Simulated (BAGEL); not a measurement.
# B3LYP/6-31G(d) (density fitting with qzvpp-jkfit, spherical functions) run of [B2H3Cl2]− (SMILES [BH3-]B(Cl)Cl)

Aim: the energy change on altering one bond length of [B2H3Cl2]− at B3LYP/6-31G* (density fitting with qzvpp-jkfit, spherical functions), from 2 runs. 

The results are computed with BAGEL 1.2.2.

## 1. The molecule

[B2H3Cl2]− has 7 atoms, charge -1, and is taken as a singlet. As SMILES, `[BH3-]B(Cl)Cl`. The shape is that of a GFN2-xTB optimisation.

Bond lengths: B1–B2 1.676 Å, B2–Cl3 1.771 Å, B2–Cl4 1.769 Å, B1–H5 1.220 Å, B1–H6 1.220 Å, B1–H7 1.215 Å. Angles: B1–B2–Cl3 126.7°, B1–B2–Cl4 124.1°, Cl3–B2–Cl4 109.2°, B2–B1–H5 109.2°, B2–B1–H6 109.0°, B2–B1–H7 113.6°, H5–B1–H6 106.4°, H5–B1–H7 109.2°, H6–B1–H7 109.1°.

## 2. A single-point energy at B3LYP/6-31G(d) (density fitting with qzvpp-jkfit, spherical functions)

Input file dft.json:

```json
{ "bagel" : [

{
  "title" : "molecule",
  "basis" : "6-31gs.json",
  "df_basis" : "qzvpp-jkfit",
  "angstrom" : true,
  "geometry" : [
    { "atom" : "B", "xyz" : [   -0.479780,    0.669680,   -0.082260 ] },
    { "atom" : "B", "xyz" : [    0.522430,   -0.660920,    0.105330 ] },
    { "atom" : "Cl", "xyz" : [    2.144940,   -0.673080,    0.815080 ] },
    { "atom" : "Cl", "xyz" : [    0.095170,   -2.302260,   -0.398440 ] },
    { "atom" : "H", "xyz" : [   -1.536600,    0.460280,    0.490250 ] },
    { "atom" : "H", "xyz" : [   -0.748160,    0.802320,   -1.265090 ] },
    { "atom" : "H", "xyz" : [    0.001990,    1.703980,    0.335130 ] }
  ]
},
{ "title" : "ks", "xc_func" : "b3lyp", "charge" : -1 },
{ "title" : "print", "file" : "orbitals.molden", "orbitals" : true }

]}
```

The basis set 6-31G* is read from a file made from the Basis Set Exchange's data (not shown).

Run with:

```sh
$ BAGEL_NUM_THREADS=1 BAGEL dft.json > dft.out
```

The program printed:

```text
* using 1 threads per process

  ===============================================================
  ===============================================================

  *** Geometry ***

  { "atom" : "B", "xyz" : [     -0.906653,      1.265512,     -0.155449 ] },
  { "atom" : "B", "xyz" : [      0.987250,     -1.248958,      0.199045 ] },
  { "atom" : "Cl", "xyz" : [      4.053349,     -1.271937,      1.540278 ] },
  { "atom" : "Cl", "xyz" : [      0.179845,     -4.350641,     -0.752942 ] },
  { "atom" : "H", "xyz" : [     -2.903753,      0.869803,      0.926438 ] },
  { "atom" : "H", "xyz" : [     -1.413817,      1.516165,     -2.390674 ] },
  { "atom" : "H", "xyz" : [      0.003761,      3.220056,      0.633304 ] },

  Number of auxiliary basis functions:      460

  Since a DF basis is specified, we compute 2- and 3-index integrals:
    o Being stored without compression. Storage requirement is 0.018 GB

  Number of basis functions:       70
  Number of electrons      :       47

    * METHOD: MOLECULE                             0.18

  *** Kohn-Sham DFT ***

    * Removing 13067 points whose weight is below 1.00e-10
    * Grid points: 91275

  === Nuclear Repulsion ===
   166.7654892369

       - DIIS with orbital gradients will be used.

  === KS iteration (b3lyp / 6-31gs.json) ===
      0       -941.96658865          0.10617677           0.24
      1       -897.52830496          0.16914924           0.23
      2       -914.62325006          0.12361009           0.23
      3       -958.45580080          0.13678107           0.24
      4       -971.39851181          0.03082896           0.23
      5       -970.96193494          0.04591293           0.22
      6       -971.49048903          0.03122494           0.23
      7       -971.76322669          0.02074514           0.22
      8       -971.97586945          0.00561591           0.26
      9       -972.00139704          0.00086752           0.23
     10       -972.00186108          0.00025957           0.23
     11       -972.00190925          0.00002410           0.23
     12       -972.00190951          0.00000805           0.23
     13       -972.00190952          0.00000679           0.23
     14       -972.00190954          0.00000066           0.23
     15       -972.00190954          0.00000029           0.23
     16       -972.00190954          0.00000009           0.23
     17       -972.00190954          0.00000002           0.23
     18       -972.00190954          0.00000000           0.23
    * SCF iteration converged.

    * Permanent dipole moment:
           (   -1.374845,     1.876282,    -0.245655) a.u.

    * METHOD: KS                                   4.72

    * METHOD: PRINT                                0.01

  ===============================================================
```

Wall time 5.4 s (1 thread of Arm Neoverse V2, shared host); peak memory 0.34 GiB.

## 3. The distorted shape, same level

Input file input.json:

```json
{ "bagel" : [

{
  "title" : "molecule",
  "basis" : "6-31gs.json",
  "df_basis" : "qzvpp-jkfit",
  "angstrom" : true,
  "geometry" : [
    { "atom" : "B", "xyz" : [       0.788425,       0.920964,      -0.769283 ] },
    { "atom" : "B", "xyz" : [       1.790635,      -0.409636,      -0.581693 ] },
    { "atom" : "Cl", "xyz" : [       3.413145,      -0.421796,       0.128057 ] },
    { "atom" : "Cl", "xyz" : [       1.363375,      -2.050976,      -1.085463 ] },
    { "atom" : "H", "xyz" : [      -1.536600,       0.460280,       0.490250 ] },
    { "atom" : "H", "xyz" : [       0.520045,       1.053604,      -1.952113 ] },
    { "atom" : "H", "xyz" : [       1.270195,       1.955264,      -0.351893 ] }
  ]
},

{ "title" : "ks", "xc_func" : "b3lyp", "charge" : -1 },

{ "title" : "print", "file" : "orbitals.molden", "orbitals" : true }

]}
```

The basis set 6-31G* is read from a file made from the Basis Set Exchange's data (not shown).

Run with:

```sh
$ BAGEL_NUM_THREADS=1 BAGEL input.json > input.out
```

The program printed:

```text
* using 1 threads per process

  ===============================================================
  ===============================================================

  *** Geometry ***

  { "atom" : "B", "xyz" : [      1.489907,      1.740370,     -1.453734 ] },
  { "atom" : "B", "xyz" : [      3.383810,     -0.774100,     -1.099240 ] },
  { "atom" : "Cl", "xyz" : [      6.449909,     -0.797079,      0.241993 ] },
  { "atom" : "Cl", "xyz" : [      2.576405,     -3.875783,     -2.051228 ] },
  { "atom" : "H", "xyz" : [     -2.903753,      0.869803,      0.926438 ] },
  { "atom" : "H", "xyz" : [      0.982743,      1.991023,     -3.688959 ] },
  { "atom" : "H", "xyz" : [      2.400321,      3.694913,     -0.664981 ] },

  Number of auxiliary basis functions:      460

  Since a DF basis is specified, we compute 2- and 3-index integrals:
    o Being stored without compression. Storage requirement is 0.018 GB

  Number of basis functions:       70
  Number of electrons      :       47

    * METHOD: MOLECULE                             0.17

  *** Kohn-Sham DFT ***

    * Removing 12052 points whose weight is below 1.00e-10
    * Grid points: 92290

  === Nuclear Repulsion ===
   163.9144273521

       - DIIS with orbital gradients will be used.

  === KS iteration (b3lyp / 6-31gs.json) ===
      0       -942.66271287          0.10484124           0.23
      1       -903.61099553          0.15113089           0.22
      2       -916.33308158          0.12227112           0.22
      3       -967.35645499          0.08609720           0.23
      4       -971.07362020          0.04228696           0.22
      5       -969.49739354          0.04749625           0.22
      6       -969.68020010          0.04479140           0.22
      7       -971.65326026          0.02007247           0.22
      8       -971.72962749          0.01423275           0.28
      9       -971.76576502          0.01345489           0.22
     10       -971.88026769          0.00341645           0.22
     11       -971.88439475          0.00194658           0.22
     12       -971.88702404          0.00042469           0.22
     13       -971.88708123          0.00021339           0.22
     14       -971.88710958          0.00007883           0.22
     15       -971.88711425          0.00001113           0.22
     16       -971.88711433          0.00000254           0.22
     17       -971.88711433          0.00000035           0.22
     18       -971.88711433          0.00000018           0.22
     19       -971.88711433          0.00000004           0.22
     20       -971.88711433          0.00000001           0.22
     21       -971.88711433          0.00000001           0.22
    * SCF iteration converged.

    * Permanent dipole moment:
           (   -2.888416,     1.701676,     0.519462) a.u.

    * METHOD: KS                                   5.28

    * METHOD: PRINT                                0.01

  ===============================================================
```

Wall time 5.7 s (1 thread of Arm Neoverse V2, shared host); peak memory 0.34 GiB.

## 4. What came out

At B3LYP/6-31G* (density fitting with qzvpp-jkfit, spherical functions):

| quantity | value |
| --- | --- |
| first shape: total energy | -972.00191 Eh |
| first shape: HOMO energy | -1.72 eV |
| first shape: LUMO energy | 4.21 eV |
| first shape: HOMO–LUMO gap (to an unbound level, set by the basis) | 5.92 eV |
| distorted shape: total energy | -971.88711 Eh |
| distorted shape: HOMO energy | -0.32 eV |
| distorted shape: LUMO energy | 2.50 eV |
| distorted shape: HOMO–LUMO gap (to an unbound level, set by the basis) | 2.82 eV |
| energy change with the B1–H5 bond stretched from 1.220 to 2.684 Å | 3.124 eV |

What this shows: With the B1–H5 bond stretched from 1.220 to 2.684 Å the energy rises by 3.12 eV (301 kJ/mol). The first shape isn't relaxed at this level, so the change isn't measured from a minimum.
